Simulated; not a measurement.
# Cd3Ni: a trial structure relaxed, part 2 of 3

Aim: relax Cd3Ni from this start, BiF3 (D0_3) type (Fm-3m, No. 225), and see where it ends.

DFT PBE, scalar-relativistic, plane waves, PAW. The steps go on from the part before.

**3. A loose first relaxation**

The input, input.yaml:

```yaml
crystal:
  lattice:
    - [0.0, 3.3933474584, 3.3933474584]
    - [3.3933474584, 0.0, 3.3933474584]
    - [3.3933474584, 3.3933474584, 0.0]
  atoms:
    - { symbol: Cd, position: [0.5, 0.5, 0.5] }
    - { symbol: Cd, position: [0.25, 0.25, 0.25] }
    - { symbol: Cd, position: [0.75, 0.75, 0.75] }
    - { symbol: Ni, position: [0.0, 0.0, 0.0] }
basis:
  ecutwfc: 420
kpoints:
  mp_grid: { grid: [4, 4, 4] }
hamiltonian:
  xc: pbe
scf:
  occupations: { method: gaussian, width: 0.1 }
  lower_state_search: "off"
output:
  forces: true
  stress: true
  eigenvalues: true
relax:
  adjacent_minimum: "off"
  f_tol: 0.04
  max_steps: 70
  cell: { stress_tol: 0.4 }
```

Started as:

```sh
> dft run input.yaml --threads 1 --pin off --max-ram 2560MiB --backend cpu --events-out ev --progress --plain --runs-dir out
```

The log of the run:

```text
Warning: RAYON_NUM_THREADS=1 ignored (pool sized by the plan → 1); use --threads N
Engine: dft, aarch64-unknown-linux-gnu
Pseudopotentials: kind: paw
Pseudopotential: Cd, paw, valence charge 20, recommended cutoff 420 eV (normal), Cd.paw
Pseudopotential: Ni, paw, valence charge 18, recommended cutoff 420 eV (normal), Ni.paw
Functional definition: PBE
  parameter kappa = 0.804
  parameter beta = 0.06672455060314922
  exchange = pbe_x(kappa = kappa, mu = beta*pi^2/3)
  correlation = pbe_c(beta = beta)
Crystal: 4 atoms, lattice volume = 78.147 Å³
Basis set: ecut = 420 eV, 1471 PW (Γ), exchange–correlation on 72×72×72 points (8 copies of the dense FFT grid, shifted against one another)
Bands: 47, of which v1, the nominal top of the filled ones, is band 39 counted from 1 (38 counted from 0)
Symmetry: 48 space group operations
Space group: Fm-3m (ITA 225), of the structure as read, at distance tolerance 4.3e-5 Å
k-points: 8 of 64
Non-local potential: Cd, projectors of the file, l = 0: 3, l = 1: 2, l = 2: 2, l = 3: 1
Non-local potential: Ni, projectors of the file, l = 0: 3, l = 1: 2, l = 2: 3, l = 3: 1
PAW form: soft (Blöchl's): semilocal exchange-correlation on the pseudo side does not see the compensation charge
PAW one-centre angular grid: Cd, 590 points (default); XC on 64 Gauss nodes
PAW one-centre angular grid: Ni, 590 points (default); XC on 64 Gauss nodes
Initial density: superposition of atomic densities (neutral atoms: chi_scale 0, normalization atom), corrected by the library's trained network
Initial wavefunctions: pseudopotential atomic-orbital guess
Functional: x = pbe(κ = 0.804, μ = 0.2195149727645171), c = pbe(β = 0.06672455060314922)
SCF iter   1: F=—  HF=-30602.554922 eV  |F-HF|=—  |Δ(HF+E_count)|=         —  Δρ=8.23e-3  dr2=4.63e-2  ethr=1.77e-3  ⟨swp⟩=6.4  Hψ=1236  notcnv=0  defer=6
preconditioner: auto → Resta (q_TF=auto, 2.727 Å⁻¹)  ε∞=7.1  [insulator: Δε(μ)=0.386 eV  Ē_g=11.535 eV  σ=0.100 eV  W_gap=0.71  n_scr=26 (ndim 8)  ℏωp=28.5 eV  f_vac=0.000  D(μ)=3.64/eV (n_scr^D=26)  ε∞_Penn≈7.1]
SCF iter   2: F=—  HF=-30602.552969 eV  |F-HF|=—  |Δ(HF+E_count)|=   1.95e-3  Δρ=3.51e-3  dr2=9.89e-3  ethr=5.93e-5  ⟨swp⟩=1.4  Hψ=445  notcnv=0  defer=7
SCF iter   3: F=—  HF=-30602.552154 eV  |F-HF|=—  |Δ(HF+E_count)|=   8.16e-4  Δρ=3.67e-4  dr2=1.80e-4  ethr=1.27e-5  ⟨swp⟩=1.0  Hψ=357  notcnv=0  defer=7
SCF iter   4: F=—  HF=-30602.552160 eV  |F-HF|=—  |Δ(HF+E_count)|=   6.03e-6  Δρ=1.21e-4  dr2=6.95e-6  ethr=2.31e-7  ⟨swp⟩=2.0  Hψ=629  notcnv=0  defer=7
SCF iter   5: F=—  HF=-30602.552160 eV  |F-HF|=—  |Δ(HF+E_count)|=   2.42e-7  Δρ=2.23e-5  dr2=5.47e-7  ethr=8.91e-9  ⟨swp⟩=2.0  Hψ=547  notcnv=0  defer=7
SCF iter   6: F=-30602.552160 eV  HF=-30602.552160 eV  |F-HF|=4.79e-8  |Δ(HF+E_count)|=   9.66e-8  Δρ=9.26e-6  dr2=6.90e-8  ethr=1.28e-10  ⟨swp⟩=8.9  Hψ=1724  notcnv=0
SCF 1 converged in 6 iterations: F = -30602.552160 eV  dr2 = 6.90e-8
relax step   1: F+E_penalty+E_count = -30602.55215995 eV  Δ(F+E_penalty+E_count) = +0.000e0 eV  max|allowed force component| = 5.204e-18 eV/Å  Δτ_max = 0.0000 Å  P = -4.776 GPa  Ω = 78.147 Å³  (6 SCF iters, dr2 threshold 1.00e-7 eV, accepted)
Crystal: 4 atoms, lattice volume = 69.745 Å³
Basis set: ecut = 420 eV, 1363 PW (Γ), exchange–correlation on 72×72×72 points (8 copies of the dense FFT grid, shifted against one another)
Initial density: handed on by an earlier stage of this run
Initial wavefunctions: those handed on with the density
iter 1 solved again at ethr=4.84e-4 eV; its pass at ethr=3.10e-3 eV (dr2=3.78e-1 eV) is discarded
SCF iter   1: F=—  HF=-30602.650522 eV  |F-HF|=—  |Δ(HF+E_count)|=         —  Δρ=2.15e-2  dr2=3.81e-1  ethr=4.84e-4  ⟨swp⟩=1.6  Hψ=1623  notcnv=0
preconditioner: auto → Resta (q_TF=auto, 2.780 Å⁻¹)  ε∞=7.1  [insulator: Δε(μ)=0.466 eV  Ē_g=12.208 eV  σ=0.100 eV  W_gap=0.71  n_scr=26 (ndim 8)  ℏωp=30.2 eV  f_vac=0.000  D(μ)=3.64/eV (n_scr^D=26)  ε∞_Penn≈7.1]
SCF iter   2: F=—  HF=-30602.615822 eV  |F-HF|=—  |Δ(HF+E_count)|=   3.47e-2  Δρ=7.93e-3  dr2=7.61e-2  ethr=4.84e-4  ⟨swp⟩=2.0  Hψ=434  notcnv=0
SCF iter   3: F=—  HF=-30602.604569 eV  |F-HF|=—  |Δ(HF+E_count)|=   1.13e-2  Δρ=1.27e-3  dr2=2.57e-3  ethr=9.76e-5  ⟨swp⟩=1.1  Hψ=441  notcnv=0
SCF iter   4: F=—  HF=-30602.604240 eV  |F-HF|=—  |Δ(HF+E_count)|=   3.29e-4  Δρ=6.81e-4  dr2=2.20e-4  ethr=3.29e-6  ⟨swp⟩=2.0  Hψ=470  notcnv=0
SCF iter   5: F=—  HF=-30602.604199 eV  |F-HF|=—  |Δ(HF+E_count)|=   4.08e-5  Δρ=1.74e-4  dr2=1.62e-5  ethr=2.82e-7  ⟨swp⟩=2.0  Hψ=465  notcnv=0
SCF iter   6: F=—  HF=-30602.604198 eV  |F-HF|=—  |Δ(HF+E_count)|=   1.13e-6  Δρ=2.81e-5  dr2=7.96e-7  ethr=2.07e-8  ⟨swp⟩=2.6  Hψ=669  notcnv=0
SCF iter   7: F=-30602.604198 eV  HF=-30602.604198 eV  |F-HF|=3.79e-8  |Δ(HF+E_count)|=   2.96e-7  Δρ=1.07e-5  dr2=7.75e-8  ethr=5.13e-10  ⟨swp⟩=8.2  Hψ=1764  notcnv=0
SCF 2 converged in 7 iterations: F = -30602.604198 eV  dr2 = 7.75e-8
relax step   2: F+E_penalty+E_count = -30602.60419775 eV  Δ(F+E_penalty+E_count) = -5.204e-2 eV  max|allowed force component| = 4.626e-18 eV/Å  Δτ_max = 0.0000 Å  P = +3.993 GPa  Ω = 69.745 Å³  energy of the carried Pulay correction = +3.551e-3 eV  (7 SCF iters, dr2 threshold 4.00e-7 eV, accepted)
Crystal: 4 atoms, lattice volume = 73.336 Å³
Basis set: ecut = 420 eV, 1459 PW (Γ), exchange–correlation on 72×72×72 points (8 copies of the dense FFT grid, shifted against one another)
iter 1 solved again at ethr=1.37e-4 eV; its pass at ethr=3.10e-3 eV (dr2=1.07e-1 eV) is discarded
SCF iter   1: F=—  HF=-30602.649874 eV  |F-HF|=—  |Δ(HF+E_count)|=         —  Δρ=1.12e-2  dr2=1.07e-1  ethr=1.37e-4  ⟨swp⟩=1.6  Hψ=1603  notcnv=0
preconditioner: auto → Resta (q_TF=auto, 2.756 Å⁻¹)  ε∞=7.0  [insulator: Δε(μ)=0.409 eV  Ē_g=11.970 eV  σ=0.100 eV  W_gap=0.71  n_scr=26 (ndim 8)  ℏωp=29.4 eV  f_vac=0.000  D(μ)=3.64/eV (n_scr^D=26)  ε∞_Penn≈7.0]
SCF iter   2: F=—  HF=-30602.641639 eV  |F-HF|=—  |Δ(HF+E_count)|=   8.24e-3  Δρ=4.68e-3  dr2=2.45e-2  ethr=1.37e-4  ⟨swp⟩=1.0  Hψ=376  notcnv=0
SCF iter   3: F=—  HF=-30602.638650 eV  |F-HF|=—  |Δ(HF+E_count)|=   2.99e-3  Δρ=7.42e-4  dr2=8.21e-4  ethr=3.15e-5  ⟨swp⟩=1.0  Hψ=376  notcnv=0
SCF iter   4: F=—  HF=-30602.638593 eV  |F-HF|=—  |Δ(HF+E_count)|=   5.75e-5  Δρ=3.10e-4  dr2=4.78e-5  ethr=1.05e-6  ⟨swp⟩=2.0  Hψ=433  notcnv=0
SCF iter   5: F=—  HF=-30602.638593 eV  |F-HF|=—  |Δ(HF+E_count)|=   3.31e-7  Δρ=5.28e-5  dr2=1.54e-6  ethr=6.13e-8  ⟨swp⟩=2.1  Hψ=481  notcnv=0
SCF iter   6: F=-30602.638593 eV  HF=-30602.638593 eV  |F-HF|=1.34e-7  |Δ(HF+E_count)|=   4.12e-8  Δρ=1.49e-5  dr2=1.11e-7  ethr=5.13e-10  ⟨swp⟩=6.2  Hψ=1638  notcnv=0
SCF 3 converged in 6 iterations: F = -30602.638593 eV  dr2 = 1.11e-7
relax step   3: F+E_penalty+E_count = -30602.63859286 eV  Δ(F+E_penalty+E_count) = -3.440e-2 eV  max|allowed force component| = 1.214e-17 eV/Å  Δτ_max = 0.0000 Å  P = -0.548 GPa  Ω = 73.336 Å³  energy of the carried Pulay correction = +1.985e-3 eV  (6 SCF iters, dr2 threshold 4.00e-7 eV, accepted)
Crystal: 4 atoms, lattice volume = 72.849 Å³
Basis set: ecut = 420 eV, 1411 PW (Γ), exchange–correlation on 72×72×72 points (8 copies of the dense FFT grid, shifted against one another)
iter 1 solved again at ethr=1.93e-6 eV; its pass at ethr=3.10e-3 eV (dr2=1.51e-3 eV) is discarded
SCF iter   1: F=—  HF=-30602.639793 eV  |F-HF|=—  |Δ(HF+E_count)|=         —  Δρ=1.40e-3  dr2=1.66e-3  ethr=1.93e-6  ⟨swp⟩=2.1  Hψ=1543  notcnv=0
preconditioner: auto → Resta (q_TF=auto, 2.760 Å⁻¹)  ε∞=7.1  [insulator: Δε(μ)=0.425 eV  Ē_g=11.974 eV  σ=0.100 eV  W_gap=0.71  n_scr=26 (ndim 8)  ℏωp=29.5 eV  f_vac=0.000  D(μ)=3.64/eV (n_scr^D=26)  ε∞_Penn≈7.1]
SCF iter   2: F=—  HF=-30602.639687 eV  |F-HF|=—  |Δ(HF+E_count)|=   1.06e-4  Δρ=5.52e-4  dr2=3.54e-4  ethr=1.93e-6  ⟨swp⟩=1.0  Hψ=376  notcnv=0
SCF iter   3: F=—  HF=-30602.639661 eV  |F-HF|=—  |Δ(HF+E_count)|=   2.60e-5  Δρ=9.89e-5  dr2=1.46e-5  ethr=4.54e-7  ⟨swp⟩=1.0  Hψ=376  notcnv=0
SCF iter   4: F=—  HF=-30602.639659 eV  |F-HF|=—  |Δ(HF+E_count)|=   1.77e-6  Δρ=4.64e-5  dr2=1.01e-6  ethr=1.88e-8  ⟨swp⟩=1.9  Hψ=392  notcnv=0
iter 5 did not close the SCF: its close was put off for the readings that it lacked (scf_convergence_deferred on its scf_iter line)
SCF iter   5: F=-30602.639659 eV  HF=-30602.639659 eV  |F-HF|=2.71e-8  |Δ(HF+E_count)|=   1.00e-7  Δρ=8.97e-6  dr2=4.20e-8  ethr=1.30e-9  ⟨swp⟩=2.0  Hψ=418  notcnv=0
SCF iter   6: F=-30602.639659 eV  HF=-30602.639659 eV  |F-HF|=3.35e-9  |Δ(HF+E_count)|=   2.04e-9  Δρ=2.20e-6  dr2=2.51e-9  ethr=5.38e-11  ⟨swp⟩=2.0  Hψ=1146  notcnv=0
SCF 4 converged in 6 iterations: F = -30602.639659 eV  dr2 = 2.51e-9
relax step   4: F+E_penalty+E_count = -30602.63965889 eV  Δ(F+E_penalty+E_count) = -1.066e-3 eV  max|allowed force component| = 1.156e-17 eV/Å  Δτ_max = 0.0000 Å  P = -0.012 GPa  Ω = 72.849 Å³  energy of the carried Pulay correction = +2.193e-3 eV  (6 SCF iters, dr2 threshold 4.00e-7 eV, accepted)
Basis set: ecut = 420 eV, 1411 PW (Γ), exchange–correlation on 64×64×64 points (8 copies of the dense FFT grid, shifted against one another)
Initial wavefunctions: pseudopotential atomic-orbital guess (no wavefunctions were taken with the density)
iter 1 solved again at ethr=2.16e-8 eV; its pass at ethr=3.10e-3 eV (dr2=1.68e-5 eV) is discarded
SCF iter   1: F=—  HF=-30602.637287 eV  |F-HF|=—  |Δ(HF+E_count)|=         —  Δρ=2.02e-4  dr2=5.18e-6  ethr=2.16e-8  ⟨swp⟩=3.0  Hψ=2339  notcnv=0
preconditioner: auto → Resta (q_TF=auto, 2.760 Å⁻¹)  ε∞=7.1  [insulator: Δε(μ)=0.424 eV  Ē_g=11.979 eV  σ=0.100 eV  W_gap=0.71  n_scr=26 (ndim 8)  ℏωp=29.5 eV  f_vac=0.000  D(μ)=3.64/eV (n_scr^D=26)  ε∞_Penn≈7.1]
SCF iter   2: F=—  HF=-30602.637238 eV  |F-HF|=—  |Δ(HF+E_count)|=   4.91e-5  Δρ=1.10e-4  dr2=2.55e-6  ethr=6.64e-9  ⟨swp⟩=2.0  Hψ=653  notcnv=0
SCF iter   3: F=—  HF=-30602.637239 eV  |F-HF|=—  |Δ(HF+E_count)|=   5.12e-7  Δρ=1.89e-5  dr2=5.49e-8  ethr=3.27e-9  ⟨swp⟩=2.2  Hψ=473  notcnv=0
SCF iter   4: F=—  HF=-30602.637239 eV  |F-HF|=—  |Δ(HF+E_count)|=   3.18e-8  Δρ=6.43e-6  dr2=2.18e-8  ethr=7.04e-11  ⟨swp⟩=2.5  Hψ=601  notcnv=0
iter 5 did not close the SCF: its close was put off for the readings that it lacked (scf_convergence_deferred on its scf_iter line)
SCF iter   5: F=-30602.637239 eV  HF=-30602.637239 eV  |F-HF|=3.38e-10  |Δ(HF+E_count)|=   3.39e-9  Δρ=1.07e-6  dr2=3.12e-10  ethr=2.80e-11  ⟨swp⟩=1.2  Hψ=379  notcnv=0
SCF iter   6: F=-30602.637239 eV  HF=-30602.637239 eV  |F-HF|=1.09e-11  |Δ(HF+E_count)|=  5.09e-11  Δρ=2.67e-7  dr2=2.50e-11  ethr=1.00e-12  ⟨swp⟩=2.6  Hψ=1246  notcnv=0
SCF 5 converged in 6 iterations: F = -30602.637239 eV  dr2 = 2.50e-11
relax step   5: F+E_penalty+E_count = -30602.63723873 eV  Δ(F+E_penalty+E_count) = +2.420e-3 eV  max|allowed force component| = 6.361e-18 eV/Å  Δτ_max = 0.0000 Å  P = -0.002 GPa  Ω = 72.849 Å³  stress off target by 1.86e-3 GPa  SCF on the basis re-selected at this cell (its energy is not comparable with the rows above)  (6 SCF iters)
basis re-selected at this cell: Δ(F+E_penalty+E_count) = +2.420e-3 eV, ΔP = +0.010 GPa vs the last step (what re-selecting the basis moved, of the pressure what is left beyond the Pulay correction that the steps carried, after the strain that the cell walked since its last selection, with what the two solves' SCF thresholds leave and, on support functions, any second-order correction that the steps lacked; it is no measure of the basis error at this ecutwfc). The dense FFT grid was sized anew with the basis: this SCF ran on 32×32×32 points, the steps before it on 36×36×36, so part of this shift can come from that change (see relax.cell in the input reference). This SCF's stress stands 1.86e-3 GPa from its target on what of the cell is left free (relax.cell.stress_tol is 4.00e-1 GPa) and its largest allowed force component is 6.36e-18 eV/Å (relax.f_tol is 4.00e-2 eV/Å): within both
SCF converged after 6 iterations
Free energy (F): -30602.637239 eV
Harris-Foulkes:  -30602.637239 eV  (|F-HF|=1.09e-11)
Internal energy: -30602.619036 eV  (E = F + TS)
E sigma→0 (E₀):  -30602.628138 eV
Entropy (-TS):   -0.018202 eV (-4.551 meV/atom)
Fermi energy:    15.668696 eV
--- Per-component energies (eV) ---
  E_band       = -1431.917385
  E_kinetic    = 1798.550018
  E_local      = -12175.963888  (includes V_loc(G=0)·N_el)
  E_nonlocal   = 742.284438
  E_hartree    = 5567.116746
  E_xc         = -615.437205
  E_vxc        = -774.943921  (∫ρ·V_xc dr)
  E_paw        = -13884.591219  (= ΣΔE_a)
  E_vpaw       = -2156.077816  (= ΣTr[D̂ρ^β])
  E_aug_tail   = 0.000660  (compensation charges beyond the density's cutoff)
  E_ewald      = -12034.578587
  E_smearing   = -0.018202  (= −TS)
  E_closure    = 0.000000  (closes the sum)
  Σ components = -30602.637239   (vs F -30602.637239, Δ=0.00e0)
--- Forces (eV/Å), atoms counted from 1 ---
  atom   1  Cd     0.00000000    -0.00000000     0.00000000
  atom   2  Cd     0.00000000    -0.00000000     0.00000000
  atom   3  Cd    -0.00000000     0.00000000    -0.00000000
  atom   4  Ni    -0.00000000     0.00000000     0.00000000
  max |Σ_I F_I| component: 6.94e-18 eV/Å
--- Stress (GPa, compression-positive) ---
       -0.001859       0.000000       0.000000
        0.000000      -0.001859      -0.000000
        0.000000      -0.000000      -0.001859
  P = ⅓ Tr σ = -0.0019 GPa (-0.019 kbar)
--- Band table (eV; the first three rows and the last of 8) ---
  k-point 0: bands = ["-87.4860", "-87.1969", "-87.1960", "-86.6362", "-48.5386", "-48.5386", "-48.5386", "-48.2492", "-48.2492", "-48.2492", "-48.2404", "-48.2404", "-48.2404", "-47.0653", "-47.0653", "-47.0653", "5.9318", "5.9318", "6.2171", "6.2171", "6.2171", "6.4792", "6.4792", "6.4792", "6.6405", "7.1951", "7.1951", "7.3688", "7.3688", "7.3688", "7.4138", "7.4138", "14.2697", "14.2697", "14.2697", "14.7792", "14.7792", "18.3409", "18.8315", "19.2284", "19.2284", "19.2284", "19.3974", "19.3974", "19.3974", "20.4695", "20.4695"]
  k-point 1: bands = ["-87.4859", "-87.1968", "-87.1961", "-86.6362", "-48.5389", "-48.5389", "-48.5384", "-48.2479", "-48.2479", "-48.2472", "-48.2426", "-48.2415", "-48.2415", "-47.0653", "-47.0653", "-47.0653", "6.0744", "6.0744", "6.0797", "6.1175", "6.1175", "6.6356", "6.6356", "6.6859", "7.0984", "7.1133", "7.1133", "7.2348", "7.2348", "7.4536", "7.4536", "7.4792", "13.0454", "14.2823", "14.2823", "14.6940", "14.6940", "15.3517", "18.0082", "18.0380", "18.0380", "19.3264", "19.3527", "19.3527", "20.9136", "21.9270", "21.9270"]
  k-point 2: bands = ["-87.4859", "-87.1965", "-87.1965", "-86.6362", "-48.5392", "-48.5392", "-48.5381", "-48.2458", "-48.2458", "-48.2457", "-48.2445", "-48.2433", "-48.2433", "-47.0654", "-47.0652", "-47.0652", "6.0474", "6.0474", "6.1237", "6.2916", "6.2916", "6.7412", "6.7749", "6.7749", "6.8171", "6.8967", "6.8967", "7.1980", "7.1980", "7.4436", "7.4436", "9.7834", "9.8483", "14.1891", "14.1891", "14.6626", "14.7255", "14.7255", "17.8913", "18.1338", "18.1338", "18.1589", "18.1589", "18.7455", "24.9442", "25.1098", "25.3216"]
  k-point 7: bands = ["-87.4859", "-87.1965", "-87.1965", "-86.6362", "-48.5398", "-48.5384", "-48.5384", "-48.2504", "-48.2472", "-48.2443", "-48.2443", "-48.2411", "-48.2411", "-47.0653", "-47.0653", "-47.0652", "5.9920", "5.9920", "6.0685", "6.1406", "6.3286", "6.7015", "6.7015", "6.7650", "6.9976", "7.0437", "7.0437", "7.0532", "7.3369", "7.3369", "7.5983", "11.3140", "11.6546", "11.6546", "12.3107", "14.6931", "14.6931", "14.7220", "14.7759", "15.0535", "20.1335", "20.1335", "20.1700", "20.3536", "26.1375", "26.2443", "26.2623"]
--- Relaxed structure (4 steps of the walk, 4 accepted, 1 SCFs on fresh bases) ---
  F+E_penalty+E_count = -30602.63723873 eV   max|allowed force component| = 6.361e-18 eV/Å   (the final SCF, on the basis selected at the relaxed cell)
  cell:  # Å, volume = 72.8486 Å³
    - [-4.394758379119489e-34, 3.314848993657332, 3.314848993657332]
    - [3.314848993657332, 2.547686017194838e-34, 3.314848993657332]
    - [3.314848993657332, 3.314848993657332, -5.732293537007542e-35]
  atoms:
    - { symbol: Cd, position: [0.5, 0.5, 0.5] }
    - { symbol: Cd, position: [0.25, 0.25, 0.25] }
    - { symbol: Cd, position: [0.7499999999999999, 0.7499999999999999, 0.7499999999999999] }
    - { symbol: Ni, position: [2.9126042224051835e-33, -2.8937686781668555e-33, -1.4927053338397619e-33] }
```

It took 12 s on 1 thread of Arm Neoverse V1, shared host; peak memory 0.35 GiB.

Relaxation path:

| step | energy from step 1 (eV/cell) | largest force component (eV/Å) | pressure (GPa) | volume (Å³) |
| --- | --- | --- | --- | --- |
| 1 | 0.0000 | 0.0000 | -4.78 | 78.15 |
| 2 | -0.0520 | 0.0000 | 3.99 | 69.75 |
| 3 | -0.0864 | 0.0000 | -0.55 | 73.34 |
| 4 | -0.0875 | 0.0000 | -0.01 | 72.85 |
| 5 | -0.0851 | 0.0000 | 0.00 | 72.85 |

Step 1 is the start. Step 5 repeats the geometry before it on a plane-wave basis chosen anew for that cell, so its energy need not be comparable with the rows above.

Lengths and angles in the start's conventional setting:

|  | before | after | change |
| --- | --- | --- | --- |
| a (Å) | 6.787 | 6.630 | -2.3 % |
| b (Å) | 6.787 | 6.630 | -2.3 % |
| c (Å) | 6.787 | 6.630 | -2.3 % |
| volume (Å³/atom) | 19.54 | 18.21 | -6.8 % |
| shortest distance (Å) | 2.939 | 2.871 | -2.3 % |
| space group (0.01 Å) | Fm-3m | Fm-3m | same |

The run keeps the 48 symmetry operations of the start, so it could not have lowered the symmetry.

(Part 2 of 3 ends here.)
